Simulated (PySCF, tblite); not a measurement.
# C₃H₄OSi: vibronic structure

Wanted: vibronic structure for C₃H₄OSi (`O=c1cc1[SiH3]`).

Computed with tblite 0.8.0 and PySCF 2.14.0 and routines of our own; the level stands in each step. Atoms count from 0.

## (1) The starting structure

9 atoms, charge 0, multiplicity 1; geometry from: force field or distance geometry start.

## (2) Optimising the geometry with GFN2-xTB

The job: settings as JSON, then the geometry in Å.

```
{"job": {"kind": "relax", "xc": "GFN2-xTB", "basis": "xTB"}, "charge": 0, "multiplicity": 1}
O      2.147100    -1.490000     0.444600
C      1.506000    -0.538300     0.160300
C      1.410100     0.807000    -0.212100
C      0.287900     0.135100    -0.043200
Si    -1.386800    -0.112400     0.020700
H      1.851100     1.725100    -0.472500
H     -1.861400    -0.497900     1.359700
H     -2.110200     1.135600    -0.343400
H     -1.830100    -1.158200    -0.939300
```

Run with:

```bash
OMP_NUM_THREADS=1 python excited_run.py task.json out
```

This one command runs all jobs of the session in turn.

Log:

```text
step      E/eV     max force
  0    -384.53742    7.315
  1    -384.98461    3.183
  2    -385.08247    2.383
  3    -385.11759    1.558
  4    -385.13257    0.844
  5    -385.14468    0.278
  6    -385.14984    0.189
  7    -385.15406    0.171
  8    -385.15645    0.170
  9    -385.16206    0.183
 10    -385.16671    0.158
 11    -385.16952    0.109
 12    -385.17042    0.078
 13    -385.17101    0.083
 14    -385.17175    0.085
 15    -385.17259    0.130
 16    -385.17343    0.133
 17    -385.17415    0.092
 18    -385.17474    0.073
 19    -385.17521    0.065
 20    -385.17561    0.060
 21    -385.17598    0.067
 22    -385.17635    0.073
 23    -385.17681    0.067
 24    -385.17742    0.088
 25    -385.17815    0.104
 26    -385.17875    0.072
 27    -385.17904    0.032
 28    -385.17915    0.026
 29    -385.17923    0.034
 30    -385.17932    0.035
 31    -385.17939    0.021
 32    -385.17942    0.012
 33    -385.17943    0.011
 34    -385.17944    0.011
 35    -385.17946    0.012
 36    -385.17947    0.009
```

Relaxation path: (not every step is listed)

```tsv
step	energy from step 0 (eV)	largest force (eV/Å)
0	0.0000	7.3153
1	-0.4472	3.1825
2	-0.5451	2.3828
3	-0.5802	1.5577
4	-0.5951	0.8438
5	-0.6073	0.2781
6	-0.6124	0.1895
7	-0.6166	0.1714
8	-0.6190	0.1701
10	-0.6293	0.1577
12	-0.6330	0.0784
14	-0.6343	0.0851
16	-0.6360	0.1330
18	-0.6373	0.0729
20	-0.6382	0.0597
22	-0.6389	0.0731
24	-0.6400	0.0882
26	-0.6413	0.0719
28	-0.6417	0.0258
30	-0.6419	0.0346
31	-0.6420	0.0212
32	-0.6420	0.0121
33	-0.6420	0.0114
34	-0.6420	0.0108
35	-0.6420	0.0120
36	-0.6420	0.0088
```

Close pairs (by a distance rule), those that changed most:

```tsv
bond	before (Å)	after (Å)	change (Å)
C3–Si4	1.694	1.869	+0.175
C2–C3	1.319	1.359	+0.040
C1–C3	1.407	1.446	+0.040
Si4–H8	1.487	1.461	-0.026
Si4–H7	1.488	1.464	-0.024
C2–H5	1.051	1.067	+0.016
C1–C2	1.399	1.414	+0.015
Si4–H6	1.472	1.461	-0.011
```

The next job starts from the end point, and lists it.

## (3) Vibrational analysis with GFN2-xTB

The job: settings as JSON, then the geometry in Å.

```
{"job": {"kind": "ir", "xc": "GFN2-xTB", "basis": "xTB"}, "charge": 0, "multiplicity": 1}
O      2.338059    -1.490546     0.444352
C      1.636458    -0.564628     0.174475
C      1.423468     0.780067    -0.208656
C      0.321722     0.011794    -0.002589
Si    -1.544568    -0.095941     0.008157
H      1.768885     1.752488    -0.480151
H     -1.923231    -0.462765     1.370941
H     -2.108681     1.201760    -0.366073
H     -1.898552    -1.126233    -0.965635
```

Log:

```text
mode    cm-1     km/mol
  1      54.6      0.77
  2     147.4      3.57
  3     201.7      0.22
  4     450.4     15.70
  5     487.8      2.30
  6     528.0     55.86
  7     548.1     15.03
  8     577.6    106.76
  9     742.0     28.49
 10     758.3    197.06
 11     779.0    416.30
 12     780.8    160.30
 13     851.1     37.17
 14     981.5     32.94
 15    1049.2     12.97
 16    1624.1     44.11
 17    2059.1   1026.10
 18    2269.2    311.69
 19    2292.2    124.67
 20    2293.1    346.40
 21    3168.2      8.10
```

The strongest bands and the atoms that carry them (share of the mass-weighted mode):

```tsv
cm⁻¹	km/mol	atoms
578	106.8	H8 23 %, H6 23 %, C3 23 %, C1 19 %
758	197.1	H8 47 %, H6 47 %
779	416.3	H7 33 %, H8 29 %, H6 28 %
781	160.3	H7 58 %, H6 20 %, H8 18 %
2059	1026.1	C1 69 %, O0 21 %
2269	311.7	H7 95 %
2292	124.7	H6 49 %, H8 47 %
2293	346.4	H8 49 %, H6 47 %
```

## (4) Vibronic structure: TDDFT PBE0/cc-pVDZ

The job, as its differences from that of step 3:

```diff
@@ -1,2 +1,2 @@
-{"job": {"kind": "ir", "xc": "GFN2-xTB", "basis": "xTB"}, "charge": 0, "multiplicity": 1}
+{"job": {"kind": "vib", "xc": "PBE0", "basis": "cc-pVDZ", "tda": false}, "charge": 0, "multiplicity": 1}
 O      2.338059    -1.490546     0.444352
```

With the program's defaults for keys left out, this is: TDDFT PBE0/cc-pVDZ vertical-gradient vibronic structure (displaced harmonic oscillators, Condon), gas phase.

Log:

```text
final grid: 37024 points
cycle   1  E = -480.8925799432  dE =  8.881e-01  |g| = 7.486e-01  |ddm| = 5.835e+00
cycle   2  E = -480.4072721121  dE =  4.853e-01  |g| = 1.701e+00  |ddm| = 3.228e+00
cycle   3  E = -481.0088021137  dE = -6.015e-01  |g| = 1.020e-01  |ddm| = 2.234e+00
cycle   4  E = -481.0107041193  dE = -1.902e-03  |g| = 6.338e-02  |ddm| = 2.784e-01
cycle   5  E = -481.0116743228  dE = -9.702e-04  |g| = 2.131e-02  |ddm| = 1.147e-01
cycle   6  E = -481.0117858255  dE = -1.115e-04  |g| = 4.434e-03  |ddm| = 3.565e-02
cycle   7  E = -481.0117910497  dE = -5.224e-06  |g| = 8.235e-04  |ddm| = 8.232e-03
cycle   8  E = -481.0117912096  dE = -1.599e-07  |g| = 3.902e-04  |ddm| = 1.990e-03
cycle   9  E = -481.0117912474  dE = -3.778e-08  |g| = 4.112e-05  |ddm| = 6.597e-04
cycle  10  E = -481.0117912481  dE = -6.536e-10  |g| = 9.753e-06  |ddm| = 1.561e-04
converged SCF energy = -481.0117912481

Singlet excitations (eV, f): 3.602 (0.0000)  5.509 (0.0001)  6.056 (0.0114)  6.382 (0.1512)  6.677 (0.0427)  6.917 (0.0044)

State S1  3.6020 eV  f = 0.00002  H->L 0.99
  relaxed dipole 1.223 D, largest gradient of the excitation energy 0.0708 Eh/bohr
  mode    cm-1        S   lambda/meV  Raman
   13    851.1    1.9449     205.2   1.000
    6    528.0    2.2846     149.5   0.452
    2    147.4    5.0015      91.4   0.077
   16   1624.1    0.3691      74.3   0.691
   10    758.3    0.1452      13.7   0.059
   11    779.0    0.0492       4.7   0.021
   21   3168.2    0.0092       3.6   0.066
    4    450.4    0.0573       3.2   0.008
   19   2292.2    0.0059       1.7   0.022
    7    548.1    0.0166       1.1   0.004
   15   1049.2    0.0086       1.1   0.007
   14    981.5    0.0074       0.9   0.005
  reorganisation energy 0.5506 eV, total S 9.900, 0-0 3.0513 eV

State S4  6.3821 eV  f = 0.15121  H->L+1 0.65, H-1->L 0.29
  relaxed dipole 5.560 D, largest gradient of the excitation energy 0.0645 Eh/bohr
  mode    cm-1        S   lambda/meV  Raman
   11    779.0    6.6574     643.0   1.000
   10    758.3    1.2341     116.0   0.176
   17   2059.1    0.1845      47.1   0.194
    6    528.0    0.5909      38.7   0.041
    2    147.4    1.6900      30.9   0.009
   13    851.1    0.1578      16.7   0.028
   14    981.5    0.1104      13.4   0.026
   19   2292.2    0.0328       9.3   0.043
   16   1624.1    0.0413       8.3   0.027
   15   1049.2    0.0467       6.1   0.013
    4    450.4    0.1044       5.8   0.005
  reorganisation energy 0.9360 eV, total S 10.855, 0-0 5.4461 eV

State S5  6.6767 eV  f = 0.04265  H->L+3 0.93
  relaxed dipole 5.469 D, largest gradient of the excitation energy 0.0694 Eh/bohr
  mode    cm-1        S   lambda/meV  Raman
    6    528.0    5.2257     342.1   0.985
   10    758.3    2.5719     241.8   1.000
   18   2269.2    0.2233      62.8   0.778
   15   1049.2    0.3617      47.0   0.269
   13    851.1    0.4034      42.6   0.198
    2    147.4    1.4698      26.9   0.022
   16   1624.1    0.0284       5.7   0.051
    7    548.1    0.0503       3.4   0.010
   19   2292.2    0.0101       2.9   0.036
   17   2059.1    0.0103       2.6   0.029
    4    450.4    0.0254       1.4   0.003
  reorganisation energy 0.7813 eV, total S 10.391, 0-0 5.8954 eV

State T1  3.1752 eV  f = 0.00000  H->L 0.98
  relaxed dipole 1.308 D, largest gradient of the excitation energy 0.0735 Eh/bohr
  mode    cm-1        S   lambda/meV  Raman
   13    851.1    1.7500     184.7   1.000
    6    528.0    2.0824     136.3   0.458
    2    147.4    4.4535      81.4   0.076
   16   1624.1    0.3320      66.9   0.691
   10    758.3    0.1117      10.5   0.051
   11    779.0    0.0475       4.6   0.023
   17   2059.1    0.0177       4.5   0.059
   21   3168.2    0.0110       4.3   0.087
    4    450.4    0.0301       1.7   0.005
   14    981.5    0.0092       1.1   0.007
   15   1049.2    0.0060       0.8   0.005
  reorganisation energy 0.4984 eV, total S 8.863, 0-0 2.6768 eV
  absorption maximum 3.129 eV, width 0.536 eV
```

Wall time 8.1 s (1 thread of Arm Neoverse V2, shared host).

## (5) Outcome

```
                                                                                    quantity                      value
                                                   strongest single infrared mode (GFN2-xTB)     2059 cm⁻¹, 1026 km/mol
                                                                zero-point energy (GFN2-xTB)              32.4 kcal/mol
S1: vertical, reorganisation, 0-0, total S (step 4, TDDFT PBE0/cc-pVDZ, modes from GFN2-xTB)   3.60, 0.55, 3.05 eV; 9.9
S4: vertical, reorganisation, 0-0, total S (step 4, TDDFT PBE0/cc-pVDZ, modes from GFN2-xTB)  6.38, 0.94, 5.45 eV; 10.9
S5: vertical, reorganisation, 0-0, total S (step 4, TDDFT PBE0/cc-pVDZ, modes from GFN2-xTB)  6.68, 0.78, 5.90 eV; 10.4
```

**Reading.** No mode is imaginary among the 21: a minimum at this level. The strongest single mode, at 2059 cm⁻¹, moves mainly C1. GFN2-xTB is a fitted tight-binding method: band positions and strengths are rough. Its intensities can rank the bands wrongly. In step 4 the harmonic model is doubtful. The vibronic model keeps the ground-state modes (from xTB) and shifts them along the gradient alone, so it can miss much of the relaxation that a full optimisation finds.
